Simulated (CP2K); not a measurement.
**AM1 run of CH5BrOSi (SMILES O[SiH2]CBr)**

What is the energy difference between two shapes of CH5BrOSi at AM1? 

The calculation is run with CP2K 2026.2.

2 further runs of the same task are left out: 1 that didn't finish, 1 set aside as unsound or not needed.

**1. The system as given**

CH5BrOSi has 9 atoms, charge 0, and is taken as a singlet. SMILES: `O[SiH2]CBr`. Geometry: relaxed at GFN2-xTB. This is one conformer, not always the lowest.

Bond lengths: O1–Si2 1.622 Å, Si2–C3 1.912 Å, C3–Br4 1.954 Å, O1–H5 0.952 Å, Si2–H6 1.452 Å, Si2–H7 1.462 Å, C3–H8 1.087 Å, C3–H9 1.088 Å. Some angles: O1–Si2–C3 110.5°, Si2–C3–Br4 108.9°, O1–Si2–H6 102.2°, O1–Si2–H7 112.4°, C3–Si2–H6 109.6°, C3–Si2–H7 106.8°, Si2–O1–H5 124.1°, Si2–C3–H8 113.0°, Si2–C3–H9 114.1°, Br4–C3–H8 106.0°.

**2. A single-point energy at AM1**

job.inp

```
&GLOBAL
    PROJECT job
    RUN_TYPE ENERGY
    PRINT_LEVEL MEDIUM
&END GLOBAL

&FORCE_EVAL
    METHOD QS
    &DFT
        # Quickstep
        &QS
            METHOD AM1
            EPS_DEFAULT 1.0E-10
            &SE
                &COULOMB
                    CUTOFF [angstrom] 50
                    RC_RANGE [angstrom] 0
                &END COULOMB
                &EXCHANGE
                    CUTOFF [angstrom] 50
                    RC_RANGE [angstrom] 0
                &END EXCHANGE
            &END SE
        &END QS
        &POISSON
            PERIODIC NONE
            POISSON_SOLVER ANALYTIC
        &END POISSON
        # SCF settings
        &SCF
            SCF_GUESS ATOMIC
            EPS_SCF 1.0E-06
            MAX_SCF 100
            ADDED_MOS 4
            &DIAGONALIZATION
                ALGORITHM STANDARD
            &END DIAGONALIZATION
            &MIXING
                METHOD DIRECT_P_MIXING
                ALPHA 0.4
            &END MIXING
        &END SCF
        # extra output
        &PRINT
            &MOMENTS
                PERIODIC F
                REFERENCE COM
                MAX_MOMENT 1
            &END MOMENTS
            &MO ON
                ENERGIES T
                OCCUPATION_NUMBERS T
                NDIGITS 6
                &EACH
                    QS_SCF 0
                &END EACH
                ADD_LAST NUMERIC
            &END MO
            &HIRSHFELD OFF
            &END HIRSHFELD
        &END PRINT
    &END DFT
    &SUBSYS
        # box in angstrom
        &CELL
            ABC 15.1 16.6 15.1
            PERIODIC NONE
        &END CELL
        &COORD
            O     -0.483780     1.842560    -0.296100
            Si     0.297670     0.625730     0.438570
            C     -0.267330    -1.057520    -0.269580
            Br     0.541510    -2.490290     0.783670
            H     -0.377600     2.066830    -1.215700
            H     -0.157780     0.753790     1.811720
            H      1.745440     0.699890     0.248930
            H     -1.342340    -1.206970    -0.204450
            H      0.044190    -1.234030    -1.297060
        &END COORD
        &TOPOLOGY
            &CENTER_COORDINATES
            &END CENTER_COORDINATES
        &END TOPOLOGY
    &END SUBSYS
&END FORCE_EVAL
```

Launch:

```
$ OMP_NUM_THREADS=1 cp2k.psmp job.inp > job.out
```

Log, cut to the lines that bear on the results:

```text
CP2K| version string:                                       CP2K version 2026.2
[...]
 GLOBAL| Method name                                                        CP2K
[...]
 GLOBAL| Run type                                                         ENERGY
[...]
                             - Atoms:                                          9
[...]
                             - Spherical basis functions:                     21
[...]
 Number of electrons:                                                         26
[...]
     1 P_Mix/Diag. 0.40E+00    0.0     0.82387336       -30.1789613480 -3.02E+01
[...]
    17 DIIS/Diag.  0.13E-06    0.0     0.00000033       -35.1107894834 -2.81E-12
  *** SCF run converged in    17 steps ***
  Core-core repulsion energy [eV]:                           1466.39205684415811
  Core Hamiltonian energy [eV]:                             -1556.47372508780086
  Two-electron integral energy [eV]:                        -1730.66300379158838
  Electronic energy [eV]:                                   -2421.80522698359482
  Total energy [eV]:                                         -955.41317013943694
  Atomic reference energy [eV]:                               952.36318650806527
  Heat of formation [kcal/mol]:                               -70.33429899032701
[...]
 SE_DIPOLE| Moment [Debye]         -0.20308374      -0.87109448       1.67443715
 SE_DIPOLE| Derivative [a.u.]       0.00000000       0.00000000       0.00000000
 ENERGY| Total FORCE_EVAL ( QS ) energy [hartree]            -35.110789483396310
[...]
```

Run time: 0.47 s. Hardware: 1 thread of Arm Neoverse N1, shared host; peak memory 0.14 GiB.

**3. The distorted shape, same level**

run.inp

```
&GLOBAL
  PROJECT run
  RUN_TYPE ENERGY
  PRINT_LEVEL MEDIUM
&END GLOBAL

&FORCE_EVAL
  METHOD QS
  &DFT
    CHARGE 0
    MULTIPLICITY 1
    &QS
      METHOD AM1
      EPS_DEFAULT 1.0E-10
      &SE
        &COULOMB
          CUTOFF [angstrom] 50
          RC_RANGE [angstrom] 0
        &END COULOMB
        &EXCHANGE
          CUTOFF [angstrom] 50
          RC_RANGE [angstrom] 0
        &END EXCHANGE
      &END SE
    &END QS
    &POISSON
      PERIODIC NONE
      POISSON_SOLVER ANALYTIC
    &END POISSON
    &SCF
      SCF_GUESS ATOMIC
      EPS_SCF 1.0E-06
      MAX_SCF 100
      ADDED_MOS 4
      &DIAGONALIZATION
        ALGORITHM STANDARD
      &END DIAGONALIZATION
      &MIXING
        METHOD DIRECT_P_MIXING
        ALPHA 0.4
      &END MIXING
    &END SCF
    &PRINT
      &MOMENTS
        PERIODIC F
        REFERENCE COM
        MAX_MOMENT 1
      &END MOMENTS
      &MO ON
        ENERGIES T
        OCCUPATION_NUMBERS T
        NDIGITS 6
        &EACH
          QS_SCF 0
        &END EACH
        ADD_LAST NUMERIC
      &END MO
      &HIRSHFELD OFF
      &END HIRSHFELD
    &END PRINT
  &END DFT
  &SUBSYS
    &CELL
      ABC [angstrom] 15.1 16.5 15.1
      PERIODIC NONE
    &END CELL
    &COORD
      O     -0.486591     1.838894    -0.304084
      Si     0.310851     0.618200     0.421036
      C     -0.267876    -1.060658    -0.314660
      Br     0.536975    -2.476817     0.774190
      H     -0.387501     2.057955    -1.193712
      H     -0.132456     0.754414     1.827951
      H      1.761946     0.672665     0.249032
      H     -1.344902    -1.201502    -0.204382
      H      0.064396    -1.271898    -1.293082
    &END COORD
    &TOPOLOGY
      &CENTER_COORDINATES
      &END CENTER_COORDINATES
    &END TOPOLOGY
  &END SUBSYS
&END FORCE_EVAL
```

Launch:

```
$ OMP_NUM_THREADS=1 cp2k.psmp run.inp > run.out
```

Log, cut to the lines that bear on the results:

```text
CP2K| version string:                                       CP2K version 2026.2
[...]
 GLOBAL| Method name                                                        CP2K
[...]
 GLOBAL| Run type                                                         ENERGY
[...]
                             - Atoms:                                          9
[...]
                             - Spherical basis functions:                     21
[...]
 Number of electrons:                                                         26
[...]
     1 P_Mix/Diag. 0.40E+00    0.0     0.82367084       -30.1560445843 -3.02E+01
[...]
    18 DIIS/Diag.  0.82E-07    0.0     0.00000021       -35.1089271578 -1.75E-12
  *** SCF run converged in    18 steps ***
  Core-core repulsion energy [eV]:                           1468.17622095277829
  Core Hamiltonian energy [eV]:                             -1557.34966760772068
  Two-electron integral energy [eV]:                        -1732.37809405585676
  Electronic energy [eV]:                                   -2423.53871463564928
  Total energy [eV]:                                         -955.36249368287065
  Atomic reference energy [eV]:                               952.36318650806527
  Heat of formation [kcal/mol]:                               -69.16567204713979
[...]
 SE_DIPOLE| Moment [Debye]         -0.22462562      -0.88648761       1.61458898
 SE_DIPOLE| Derivative [a.u.]       0.00000000       0.00000000       0.00000000
 ENERGY| Total FORCE_EVAL ( QS ) energy [hartree]            -35.108927157803706
[...]
```

It took 0.46 s on 1 thread of Arm Neoverse N1, shared host; peak memory 0.14 GiB.

**4. Outcome**

At AM1:

| quantity | value |
| --- | --- |
| first shape: total energy | -35.11079 Eh |
| first shape: dipole moment | 1.90 D |
| first shape: HOMO energy | -10.46 eV |
| first shape: LUMO energy | 0.58 eV |
| first shape: HOMO–LUMO gap | 11.04 eV |
| first shape: heat of formation | -70.3 kcal/mol |
| distorted shape: total energy | -35.10893 Eh |
| distorted shape: dipole moment | 1.86 D |
| distorted shape: HOMO energy | -10.46 eV |
| distorted shape: LUMO energy | 0.54 eV |
| distorted shape: HOMO–LUMO gap | 11.00 eV |
| distorted shape: heat of formation | -69.2 kcal/mol |
| energy change with the atoms displaced | 0.051 eV |

With the atoms displaced the energy rises by 0.05 eV (1.2 kcal/mol). The first shape isn't relaxed at this level, so the change isn't measured from a minimum.
